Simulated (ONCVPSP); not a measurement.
**An ONCV potential for magnesium, from input to tests**

Aim: build the potential from the settings below, then test how well it stands in for the atom: other configurations, scattering, ghost states and the plane-wave cutoff that it needs.

Program: ONCVPSP 4.0.1. Reference atom: LDA (Perdew-Zunger), scalar-relativistic, spherical and spin-unpolarised. All values are calculated.

**1. Starting point**

The settings as typed:

| Item | Value |
| --- | --- |
| element | magnesium (Mg, Z = 12) |
| type | optimised norm-conserving Vanderbilt (ONCV) |
| frozen core | [He] 2s2 |
| valence charge | 8 |
| reference configuration | 2p6 3s1.5 (charge +0.5) |
| partial waves | 3s: rc 2.45 bohr, ncon 4, nbas 8, qcut 3.4 1/bohr, 2 projectors, debl 2.3 Ha; 2p: rc 1.10 bohr, ncon 4, nbas 7, qcut 15.4 1/bohr, 1 projector; d scattering state at 0.04 Ha: rc 2.25 bohr, ncon 5, nbas 9, qcut 4.7 1/bohr, 2 projectors, debl 2 Ha |
| local potential | polynomial inside 1.05 bohr (lpopt 5, dvloc0 4 Ha) |
| core correction | Teter function fitted to the true core (icmod 2), fcfact 0.3 |

The nodes and maxima of the atom's own shells, from an earlier all-electron run, set the scale for the radii.

All-electron outer shells of the reference configuration (LDA (Perdew-Zunger), scalar-relativistic, ld1.x):

```tsv
shell	level (eV)	outermost node (bohr)	outermost maximum (bohr)
2s	-83.57	0.18	0.55
2p	-50.99	–	0.48
3s	-8.03	0.90	2.44
3p	-4.12	0.95	3.13
```

**2. The generation run**

Mg.dat

```
# ATOM AND REFERENCE CONFIGURATION
# atsym  z   nc   nv     iexc    psfile
  Mg 12.00    2    2        3      upf
#
#   n    l    f
    1    0    2.00
    2    0    2.00
    2    1    6.00
    3    0    1.50
#
# PSEUDOPOTENTIAL AND OPTIMIZATION
# lmax
    2
#
#   l,   rc,      ep,       ncon, nbas, qcut
    0    2.45    0.00    4    8    3.40
    1    1.10    0.00    4    7   15.40
    2    2.25    0.04    5    9    4.70
#
# LOCAL POTENTIAL
# lloc, lpopt,  rc(5),   dvloc0
    4    5    1.05    4.00
#
# VANDERBILT-KLEINMAN-BYLANDER PROJECTORs
# l, nproj, debl
    0    2    2.30
    1    1    1.80
    2    2    2.00
#
# MODEL CORE CHARGE
# icmod, fcfact, rcfact
    2    0.30    0.85
#
# LOG DERIVATIVE ANALYSIS
# epsh1, epsh2, depsh
   -3.00    5.00    0.02
#
# OUTPUT GRID
# rlmax, drl
    6.00    0.01
#
# TEST CONFIGURATIONS
# ncnf
    4
# nvcnf
#   n    l    f
    2
    2    1    6.00
    3    0    2.00
#
    2
    2    1    6.00
    3    0    1.00
#
    2
    2    1    6.00
    3    0    0.00
#
    2
    2    1    5.00
    3    0    2.00
#
```

Command:

```bash
$ oncvpsp.x < Mg.dat > Mg.out
```

The output, Mg.out (without the consistency checks and plot data):

```text
ONCVPSP  (Optimized Norm-Conservinng Vanderbilt PSeudopotential)
scalar-relativistic version 4.0.1

#   n    l    f        energy (Ha)
    1    0    2.00    -4.6222030E+01
    2    0    2.00    -3.0710082E+00
    2    1    6.00    -1.8738846E+00
    3    0    1.50    -2.9516746E-01

Reference configufation results
  iterations    27
  all-electron total energy (Ha)   -1.99336346D+02

Begin loop to  construct optimized pseudo wave functions
and semi-local pseudopoentials for all angular momenta

   Wellstate for l =  0  n =  5
     eigenvalue =   2.0048
     asymptotic potential =   2.5048
     half-point radius =  4.0239

Calculating optimized projector #   1

 for l=   0

    Fraction of norm inside rc  0.376138
    Optimizing pswf for qcut=   3.40 a_B^-1,  ecut=   5.77 Ha
    Residual kinetic energy error=  4.65D-05 Ha

    Energy error per electron        Cutoff
         Ha          eV             Ha
         0.01000     0.27211        2.23
         0.00100     0.02721        3.93
         0.00010     0.00272        5.38
         0.00001     0.00027       15.27

Calculating optimized projector #   2

 for l=   0

    Fraction of norm inside rc  0.179143
    Optimizing pswf for qcut=   3.40 a_B^-1,  ecut=   5.77 Ha
    Residual kinetic energy error=  4.49D-03 Ha

    Energy error per electron        Cutoff
         Ha          eV             Ha
         0.01000     0.27211        5.30
         0.00100     0.02721        7.53
         0.00010     0.00272       23.04
         0.00001     0.00027       36.62

Calculating optimized projector #   1

 for l=   1

    Fraction of norm inside rc  0.871626
    Optimizing pswf for qcut=  15.42 a_B^-1,  ecut= 118.84 Ha
    Residual kinetic energy error=  1.45D-08 Ha

    Energy error per electron        Cutoff
         Ha          eV             Ha
         0.01000     0.27211       61.23
         0.00100     0.02721       75.75
         0.00010     0.00272       87.84
         0.00001     0.00027       97.98

   Wellstate for l =  2  n =  3
     eigenvalue =   0.0400
     asymptotic potential =   0.5400
     half-point radius =  8.6694

   Wellstate for l =  2  n =  5
     eigenvalue =   2.0400
     asymptotic potential =   2.5400
     half-point radius =  4.3274

Calculating optimized projector #   1

 for l=   2

    Fraction of norm inside rc  0.060901
    Optimizing pswf for qcut=   4.70 a_B^-1,  ecut=  11.03 Ha
    Residual kinetic energy error=  1.80D-05 Ha

    Energy error per electron        Cutoff
         Ha          eV             Ha
         0.01000     0.27211        1.83
         0.00100     0.02721        5.17
         0.00010     0.00272        8.67
         0.00001     0.00027       12.47

Calculating optimized projector #   2

 for l=   2

    Fraction of norm inside rc  0.191540
    Optimizing pswf for qcut=   4.70 a_B^-1,  ecut=  11.03 Ha
    Residual kinetic energy error=  5.33D-03 Ha

    Energy error per electron        Cutoff
         Ha          eV             Ha
         0.01000     0.27211       10.00
         0.00100     0.02721       14.88
         0.00010     0.00272       59.05
         0.00001     0.00027       71.69

Construct Vanderbilt / Kleinmman-Bylander projectors

B matrix Hermiticity error, ll=   0
   1   2   -5.9423E-05

  Orthonormal projector coefficients  3.9352E+00  4.8611E-01

B matrix Hermiticity error, ll=   2
   1   2   -1.4895E-05

  Orthonormal projector coefficients -2.0651E+00 -6.1696E-01

Model core correction analysis
  based on d2Exc/dn_idn_j

d2excae - all-electron derivatives

   -6.428012D-02   -4.591911D-03
   -4.590891D-03   -4.532203D-02

d2excps - pseudofunction derivatives with no core correction

   -8.108692D-02   -4.017402D-03
   -4.016237D-03   -4.603859D-02

rms 2nd derivative error    8.420839E-03

amplitude prefactor, scale prefactor
    0.1608    5.2519

d2excps - pseudofunction derivatives with core correction

   -7.300301D-02   -3.655333D-03
   -3.654142D-03   -4.583091D-02

rms 2nd derivative error    4.418778E-03

Pseudoatom total energy  -37.596752

Diagnostic tests using Vanderbilt-Kleinman-Bylander pseudopotentials
  1 or more projectors used as specified by nproj input data

   l    rcore       rmatch      e in        delta e   norm test  slope test

   0   2.4529086   2.5273842  -0.2951675  -0.0000005   1.0000085   1.0000283
   0   2.4529086   2.5273842   2.0048325   0.0000225   1.0001062   1.0001062

   1   1.1004035   1.1338141  -1.8738846  -0.0000079   0.9999930   1.0000097

   2   2.2558469   2.3243393   0.0400000   0.0000024   1.0000115   1.0000115
   2   2.2558469   2.3243393   2.0400000   0.0000045   1.0001011   1.0001011

 Testing for bound ghosts
   n   l    E NL Schr. Eq   E Basis Diag.   E Cutoff

   1   0       -0.295168       -0.292657     43.32

   2   1       -1.873892       -1.873453    127.93

   3   2       -0.028632        0.063392     86.51

 Testing for highly-localized positive-energy ghosts
       l    <radius>/rc     E Basis Diag.   E Cutoff

       0        0.894342        3.957181     43.32  WARNING - GHOST(+)

Test configuration 0

   n   l     f        eae           eps        diff
   1   0  2.0000  -46.22203001
   2   0  2.0000   -3.07100820
   2   1  6.0000   -1.87388458   -1.87389246   -7.88D-06
   3   0  1.5000   -0.29516746   -0.29516794   -4.78D-07

    Total energies and differences
      AE_ref= -1.99336346D+02  AE_tst= -1.99336346D+02  dif=  0.00D+00
      PS_ref= -3.75967518D+01  PS_tst= -3.75967518D+01  dif=  9.24D-14
      PSP excitation error= -9.24D-14

Test configuration 1

   n   l     f        eae           eps        diff
   1   0  2.0000  -46.06269233
   2   0  2.0000   -2.91364835
   2   1  6.0000   -1.71672669   -1.71847046   -1.74D-03
   3   0  2.0000   -0.17593428   -0.17599535   -6.11D-05

    Total energies and differences
      AE_ref= -1.99336346D+02  AE_tst= -1.99453654D+02  dif= -1.17D-01
      PS_ref= -3.75967518D+01  PS_tst= -3.77140811D+01  dif= -1.17D-01
      PSP excitation error=  2.19D-05

Test configuration 2

   n   l     f        eae           eps        diff
   1   0  2.0000  -46.40272014
   2   0  2.0000   -3.24860302
   2   1  6.0000   -2.05116349   -2.04851410    2.65D-03
   3   0  1.0000   -0.42362319   -0.42344695    1.76D-04

    Total energies and differences
      AE_ref= -1.99336346D+02  AE_tst= -1.99156949D+02  dif=  1.79D-01
      PS_ref= -3.75967518D+01  PS_tst= -3.74173890D+01  dif=  1.79D-01
      PSP excitation error=  3.39D-05

Test configuration 3

   n   l     f        eae           eps        diff
   1   0  2.0000  -46.81802584
   2   0  2.0000   -3.65467908
   2   1  6.0000   -2.45595268   -2.44487895    1.11D-02

    Total energies and differences
      AE_ref= -1.99336346D+02  AE_tst= -1.98603932D+02  dif=  7.32D-01
      PS_ref= -3.75967518D+01  PS_tst= -3.68650182D+01  dif=  7.32D-01
      PSP excitation error=  6.81D-04

Test configuration 4

   n   l     f        eae           eps        diff
   1   0  2.0000  -47.21850104
   2   0  2.0000   -3.80230752
   2   1  5.0000   -2.62099020   -2.65892482   -3.79D-02
   3   0  2.0000   -0.52544772   -0.51881950    6.63D-03

    Total energies and differences
      AE_ref= -1.99336346D+02  AE_tst= -1.97298480D+02  dif=  2.04D+00
      PS_ref= -3.75967518D+01  PS_tst= -3.55381501D+01  dif=  2.06D+00
      PSP excitation error= -2.07D-02
```

Wall time 2.8 s (1 thread, shared host).

All-electron and pseudo partial waves u(r) = r·R(r), from the program's wave files:

```tsv
r (bohr)	3s AE	3s PS	2p AE	2p PS
0.123	0.0879	0.0134	0.4023	0.2097
0.245	-0.1119	0.0284	0.8599	0.6731
0.368	-0.2400	0.0468	1.0964	1.0788
0.490	-0.2660	0.0697	1.1492	1.2321
0.613	-0.2216	0.0987	1.0956	1.1699
0.735	-0.1386	0.1337	0.9914	1.0226
0.858	-0.0375	0.1750	0.8679	0.8741
0.980	0.0665	0.2208	0.7447	0.7451
1.103	0.1672	0.2705	0.6289	0.6289
1.225	0.2585	0.3216	0.5261	0.5261
1.348	0.3399	0.3735	0.4360	0.4360
1.470	0.4093	0.4236	0.3597	0.3597
1.593	0.4679	0.4713	0.2949	0.2949
1.715	0.5154	0.5140	0.2413	0.2413
1.838	0.5533	0.5509	0.1965	0.1965
1.960	0.5820	0.5802	0.1599	0.1599
2.083	0.6027	0.6019	0.1296	0.1296
2.205	0.6161	0.6159	0.1051	0.1051
2.328	0.6231	0.6231	0.0849	0.0849
2.450	0.6246	0.6246	0.0686	0.0686
2.573	0.6212	0.6212	0.0553	0.0553
2.695	0.6138	0.6138	0.0446	0.0446
2.818	0.6028	0.6028	0.0359	0.0359
2.940	0.5891	0.5891	0.0289	0.0289
3.063	0.5729	0.5729	0.0232	0.0232
3.185	0.5550	0.5550	0.0186	0.0186
```

Densities times 4π (e/bohr³); a dash where the program caps the true core:

```tsv
r (bohr)	pseudo valence	true core	model core
0.123	17.45	–	7.245
0.368	51.59	17.44	5.796
0.613	21.89	7.858	3.674
0.858	6.291	2.444	1.804
1.103	2.041	0.6726	0.6566
1.348	0.743	0.1785	0.1625
1.593	0.337	0.04698	0.02228
1.838	0.2033	0.0124	0.0007301
2.083	0.1485	0.003292	0.0001091
2.328	0.1154	0.0008803	9.309e-05
2.573	0.09021	0.0002368	1.513e-06
2.818	0.06962	6.419e-05	6.658e-06
3.063	0.05282	1.748e-05	2.935e-06
```

**3. Transferability, from the output's test configurations**

Excitation and ionisation energies from 2p6 3s1.5, with the error of the potential.

```tsv
valence configuration	charge	ΔE all-electron (eV)	error AE − PS (meV)
2p6 3s2	0	-3.192	+0.6
2p6 3s1	+1	4.882	+0.9
2p6 3s0	+2	19.930	+19
2p5 3s2	+1	55.454	-563
```

**4. Scattering by logarithmic derivatives**

Taken from the files of the generation run. The phase is arctan(r·R′/R) of the radial function R, unwrapped, with energies in Ha. A pole is an energy at which the radial function vanishes at the test radius. The pseudo phase is shifted by a multiple of π to meet the all-electron one at the reference energy. Levels narrower than the energy grid can be missing from the poles. The last column is the largest difference on the grid between −0.5 and +0.5 Ha.

| channel | radius (bohr) | reference (Ha) | poles AE | poles PS | window around the reference with phases within 0.05 rad (Ha) | largest difference near zero (rad) |
| --- | --- | --- | --- | --- | --- | --- |
| s | 2.48 | -0.30 | 0.72, 4.82 | 0.71, 3.65 | below 3.4 | 0.001 |
| p | 1.11 | -1.87 | -0.97 | -0.94 | below 0.5 | 0.040 |
| d | 2.28 | 0.04 | 1.59 | 1.59 | the whole range | 0.000 |

Phases (rad) along the scan:

```tsv
E (Ha)	p AE	p PS	d AE	d PS
-2.98	0.139	0.174	1.356	1.356
-2.54	-0.500	-0.482	1.335	1.335
-2.10	-1.028	-1.026	1.307	1.307
-1.66	-1.326	-1.325	1.267	1.267
-1.22	-1.500	-1.495	1.207	1.207
-0.78	-1.619	-1.607	1.101	1.101
-0.34	-1.712	-1.691	0.866	0.866
0.10	-1.795	-1.762	0.144	0.144
0.54	-1.877	-1.827	-0.946	-0.946
0.98	-1.967	-1.894	-1.348	-1.348
1.42	-2.075	-1.966	-1.521	-1.521
1.86	-2.215	-2.049	-1.645	-1.645
2.30	-2.406	-2.150	-1.799	-1.799
2.74	-2.675	-2.279	-2.217	-2.216
3.18	-3.028	-2.449	-3.848	-3.841
3.62	-3.410	-2.672	-4.403	-4.400
4.06	-3.735	-2.954	-4.552	-4.549
4.50	-3.970	-3.268	-4.626	-4.622
4.94	-4.134	-3.562	-4.675	-4.670
```

**5. Convergence and ghost test**

From the same output: the cutoffs (Ha) at which the residual kinetic energy of the hardest occupied pseudo-wave falls to 1 and 0.1 mHa per electron are 76 Ha and 88 Ha.

The program's own ghost test: no bound ghost flagged; GHOST(+) flagged for s at 107.7 eV.

Cutoff (Ha) at which the first wave of each channel reaches a given error (Ha per electron):

```tsv
error	s	p	d
1.0e-02	2.2	61.2	1.8
3.2e-03	3.2	68.8	3.3
1.0e-03	3.9	75.8	5.2
3.2e-04	4.7	82.3	7.0
1.0e-04	5.4	87.8	8.7
3.2e-05	6.3	93.1	10.3
1.0e-05	15.3	98.0	12.5
```

**6. Results**

| quantity | value |
| --- | --- |
| cutoffs for 1 and 0.1 mHa per electron, occupied waves | 76 Ha and 88 Ha |
| bound ghosts | none found |
| GHOST(+) flags | s at 108 eV |
| largest test error (AE − PS) | -563 meV, for 2p5 3s2 |
| largest phase difference near zero energy, channels read | 0.040 rad |
| rms error of d²Exc/dn², without and with the model core | 8.42 and 4.42 mHa |

In words: The worst unpolarised test, 2p5 3s2, is off by 563 meV on 55.5 eV; by total energies transferability rates as poor. That test lies far up in energy; among those under 40 eV, nearer to bonding, the largest error is 19 meV. It counts as very hard, with 76 Ha needed at the looser tolerance. At the looser tolerance the 2p wave is the slowest; 3s needs 4 Ha. It is free of bound ghosts as far as tested. Near zero energy the largest phase difference among the channels read is 0.04 rad, in the p channel. The program also flags highly localised states, GHOST(+) (s). All of this concerns the isolated atom, not yet a solid.
